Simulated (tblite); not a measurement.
# BSiPH4O (SMILES B[SiH]1OP1) at IPEA1-xTB

What is the energy change on altering one bond length of BSiPH4O at IPEA1-xTB? Input form: a Python script.

Program for the calculation: tblite 0.8.0.

32 further runs of the same task are left out: 32 set aside as unsound or not needed.

## 1. Starting point

BSiPH4O has 8 atoms, charge 0, and is taken as a singlet. SMILES: `B[SiH]1OP1`. The coordinates come from a GFN2-xTB relaxation.

Bond lengths: B1–Si2 1.910 Å, Si2–O3 1.679 Å, Si2–P4 2.246 Å, O3–P4 1.688 Å, B1–H5 1.171 Å, B1–H6 1.170 Å, Si2–H7 1.463 Å, P4–H8 1.407 Å. Some angles: B1–Si2–O3 117.6°, B1–Si2–P4 112.5°, O3–Si2–P4 48.3°, Si2–O3–P4 83.7°, Si2–P4–O3 48.0°, B1–Si2–H7 135.6°, O3–Si2–H7 105.1°, P4–Si2–H7 104.5°, Si2–B1–H5 120.9°, Si2–B1–H6 120.8°.

## 2. Energy and forces at IPEA1-xTB

run.py reads:

```python
import json
import numpy as np
from tblite.interface import Calculator

symbols = ["B", "Si", "O", "P", "H", "H", "H", "H"]
numbers = np.array([5, 14, 8, 15, 1, 1, 1, 1])
positions = np.array([
    [-0.690200, 1.270080, -0.308890],
    [0.820330, 0.108600, -0.182980],
    [0.961980, -0.834890, 1.198430],
    [0.237440, -2.019060, 0.238450],
    [-1.598300, 1.158070, 0.422320],
    [-0.769030, 2.060330, -1.167800],
    [2.120130, 0.008910, -0.846990],
    [-1.082360, -1.752040, 0.647460],
]) / 0.529177210903  # angstrom to bohr

calculator = Calculator("IPEA1-xTB", numbers, positions, charge=0, uhf=0)
calculator.set("accuracy", 0.1)
calculator.add("spin-polarization", 1.0)
res = calculator.singlepoint()

print(f"E(total): {res.get('energy') * 2625.4996:.8f} kJ/mol")
eps = np.atleast_2d(res.get("orbital-energies")) * 27.211386
occ = np.atleast_2d(res.get("orbital-occupations"))
filled = occ.sum(axis=0) if eps.shape[0] == 1 else occ[0]
homo = np.nonzero(filled > 0.5)[0].max()
print(f"HOMO {eps[0, homo]:.4f} eV")
if homo + 1 < eps.shape[1]:
    print(f"LUMO {eps[0, homo + 1]:.4f} eV, gap {eps[0, homo + 1] - eps[0, homo]:.4f} eV")
mu = res.get("dipole") * 2.541746
print(f"|mu|: {np.linalg.norm(mu):.4f} D, components " + " ".join(f"{c:.4f}" for c in mu))
q = res.get("charges")
g = res.get("gradient")
print("atom     charge      dE/dx        dE/dy        dE/dz   (Eh/bohr)")
for i, s in enumerate(symbols):
    print(f"{s:<2}{i + 1:<3} {q[i]:9.4f} {g[i, 0]:12.7f} {g[i, 1]:12.7f} {g[i, 2]:12.7f}")
print(f"gradient norm {np.linalg.norm(g):.6f} Eh/bohr")
out = {k: np.asarray(res.get(k)).tolist() for k in ("energy", "gradient", "charges", "dipole", "orbital-energies", "orbital-occupations")}
out.update(symbols=symbols, positions=(positions * 0.529177210903).tolist())
json.dump(out, open("results.json", "w"))
```

Launch:

```bash
python run.py
```

Standard output:

```text
------------------------------------------------------------
  cycle        total energy    energy error   density error
------------------------------------------------------------
      1     -12.81817092925  -1.2935979E+01   3.2545747E-01
      2     -12.90244806299  -8.4277134E-02   2.0999497E-01
      3     -12.89271649199   9.7315710E-03   1.4822302E-01
      4     -12.97455928064  -8.1842789E-02   7.2196444E-02
      5     -13.01490978741  -4.0350507E-02   8.9902293E-03
      6     -13.01518342338  -2.7363597E-04   5.3789512E-03
      7     -13.01526113532  -7.7711934E-05   2.5312557E-03
      8     -13.01528251722  -2.1381898E-05   6.8520730E-04
      9     -13.01528476274  -2.2455265E-06   1.3498286E-04
     10     -13.01528490072  -1.3797593E-07   1.0905990E-05
     11     -13.01528490055   1.6637536E-10   9.8489846E-06
     12     -13.01528490122  -6.6835781E-10   1.2780811E-06
------------------------------------------------------------

 total:                                   0.015 sec
E(total): -34171.62530204 kJ/mol
HOMO -11.0558 eV
LUMO -9.4535 eV, gap 1.6023 eV
|mu|: 1.5204 D, components -0.2964 1.0760 -1.0326
atom     charge      dE/dx        dE/dy        dE/dz   (Eh/bohr)
B 1     -0.0989   -0.0086231    0.0013778    0.0031270
Si2      0.2439   -0.0311774    0.0348577   -0.0130634
O 3     -0.2628   -0.0108098   -0.0182397    0.0015852
P 4      0.1005    0.0287097   -0.0106612    0.0048096
H 5      0.0062    0.0114629    0.0003858   -0.0066620
H 6     -0.0012    0.0077595   -0.0113448    0.0100187
H 7     -0.0175    0.0155934   -0.0071825   -0.0050167
H 8      0.0297   -0.0129151    0.0108069    0.0052016
gradient norm 0.070375 Eh/bohr
```

Wall time 0.25 s (1 thread of Intel Xeon at 2.70GHz, shared host).

## 3. The distorted shape, same level

xtb_job.py reads:

```python
import json
import numpy as np
from tblite.interface import Calculator

symbols = ["B", "Si", "O", "P", "H", "H", "H", "H"]
numbers = np.array([5, 14, 8, 15, 1, 1, 1, 1])
positions = np.array([  # bohr
    [-0.446253, 2.505937, -1.274615],
    [2.408235, 0.311058, -1.036679],
    [2.675915, -1.471879, 1.573807],
    [1.306732, -3.709636, -0.240292],
    [-3.020349, 2.188435, 0.798069],
    [-0.595220, 3.999294, -2.897719],
    [4.864501, 0.122672, -2.291476],
    [-1.187328, -3.205042, 0.532625],
])

calculator = Calculator("IPEA1-xTB", numbers, positions, charge=0, uhf=0)
calculator.set("verbosity", 0)
calculator.set("accuracy", 0.1)
calculator.add("spin-polarization", 1.0)
wfn = calculator.singlepoint()

print(f"total energy: {wfn.get('energy') * 2625.4996:.8f} kJ/mol")
eps = np.atleast_2d(wfn.get("orbital-energies")) * 27.211386
occ = np.atleast_2d(wfn.get("orbital-occupations"))
filled = occ.sum(axis=0) if eps.shape[0] == 1 else occ[0]
homo = np.nonzero(filled > 0.5)[0].max()
print(f"HOMO {eps[0, homo]:.4f} eV")
if homo + 1 < eps.shape[1]:
    print(f"LUMO {eps[0, homo + 1]:.4f} eV, gap {eps[0, homo + 1] - eps[0, homo]:.4f} eV")
mu = wfn.get("dipole") * 2.541746
print(f"|mu|: {np.linalg.norm(mu):.4f} D, components " + " ".join(f"{c:.4f}" for c in mu))
q = wfn.get("charges")
g = wfn.get("gradient")
print("atom     charge      dE/dx        dE/dy        dE/dz   (Eh/bohr)")
for i, s in enumerate(symbols):
    print(f"{s:<2}{i + 1:<3} {q[i]:9.4f} {g[i, 0]:12.7f} {g[i, 1]:12.7f} {g[i, 2]:12.7f}")
print(f"gradient norm {np.linalg.norm(g):.6f} Eh/bohr")
out = {k: np.asarray(wfn.get(k)).tolist() for k in ("energy", "gradient", "charges", "dipole", "orbital-energies", "orbital-occupations")}
out.update(symbols=symbols, positions=(positions * 0.529177210903).tolist())
json.dump(out, open("results.json", "w"))
```

Launch:

```bash
python xtb_job.py
```

Standard output:

```text
total energy: -33947.52630606 kJ/mol
HOMO -11.0474 eV
LUMO -9.4567 eV, gap 1.5907 eV
|mu|: 1.8688 D, components 0.3976 1.0409 -1.5002
atom     charge      dE/dx        dE/dy        dE/dz   (Eh/bohr)
B 1     -0.0713    0.0638329    0.0131276   -0.0583765
Si2      0.2390   -0.0205196    0.0328058   -0.0179844
O 3     -0.2629   -0.0115549   -0.0171710    0.0023222
P 4      0.1021    0.0289138   -0.0110435    0.0041697
H 5     -0.0096   -0.0788877   -0.0094571    0.0651583
H 6     -0.0089    0.0148226   -0.0105110    0.0045630
H 7     -0.0110    0.0164410   -0.0084461   -0.0050344
H 8      0.0226   -0.0130482    0.0106952    0.0051820
gradient norm 0.149908 Eh/bohr
```

It took 0.18 s on 1 thread of Intel Xeon at 2.70GHz, shared host.

## 4. Results

At IPEA1-xTB:

| quantity | value |
| --- | --- |
| first shape: total energy | -13.01528 Eh |
| first shape: dipole moment | 1.52 D |
| first shape: HOMO energy | -11.06 eV |
| first shape: LUMO energy | -9.45 eV |
| first shape: HOMO–LUMO gap | 1.60 eV |
| first shape: largest force on an atom | 2.497 eV/Å |
| distorted shape: total energy | -12.92993 Eh |
| distorted shape: dipole moment | 1.87 D |
| distorted shape: HOMO energy | -11.05 eV |
| distorted shape: LUMO energy | -9.46 eV |
| distorted shape: HOMO–LUMO gap | 1.59 eV |
| distorted shape: largest force on an atom | 5.284 eV/Å |
| energy change with the B1–H5 bond stretched from 1.171 to 1.757 Å | 2.323 eV |

**Reading.** With the B1–H5 bond stretched from 1.171 to 1.757 Å the energy rises by 2.32 eV (54 kcal/mol). The first shape isn't relaxed at this level, so the change isn't measured from a minimum. The largest force (first shape) is 2.50 eV/Å: the shape isn't a stationary point for this species at this level. Mulliken charges (first shape) run from -0.26 on O3 to +0.24 on Si2. Mulliken charges (distorted shape) run from -0.26 on O3 to +0.24 on Si2.
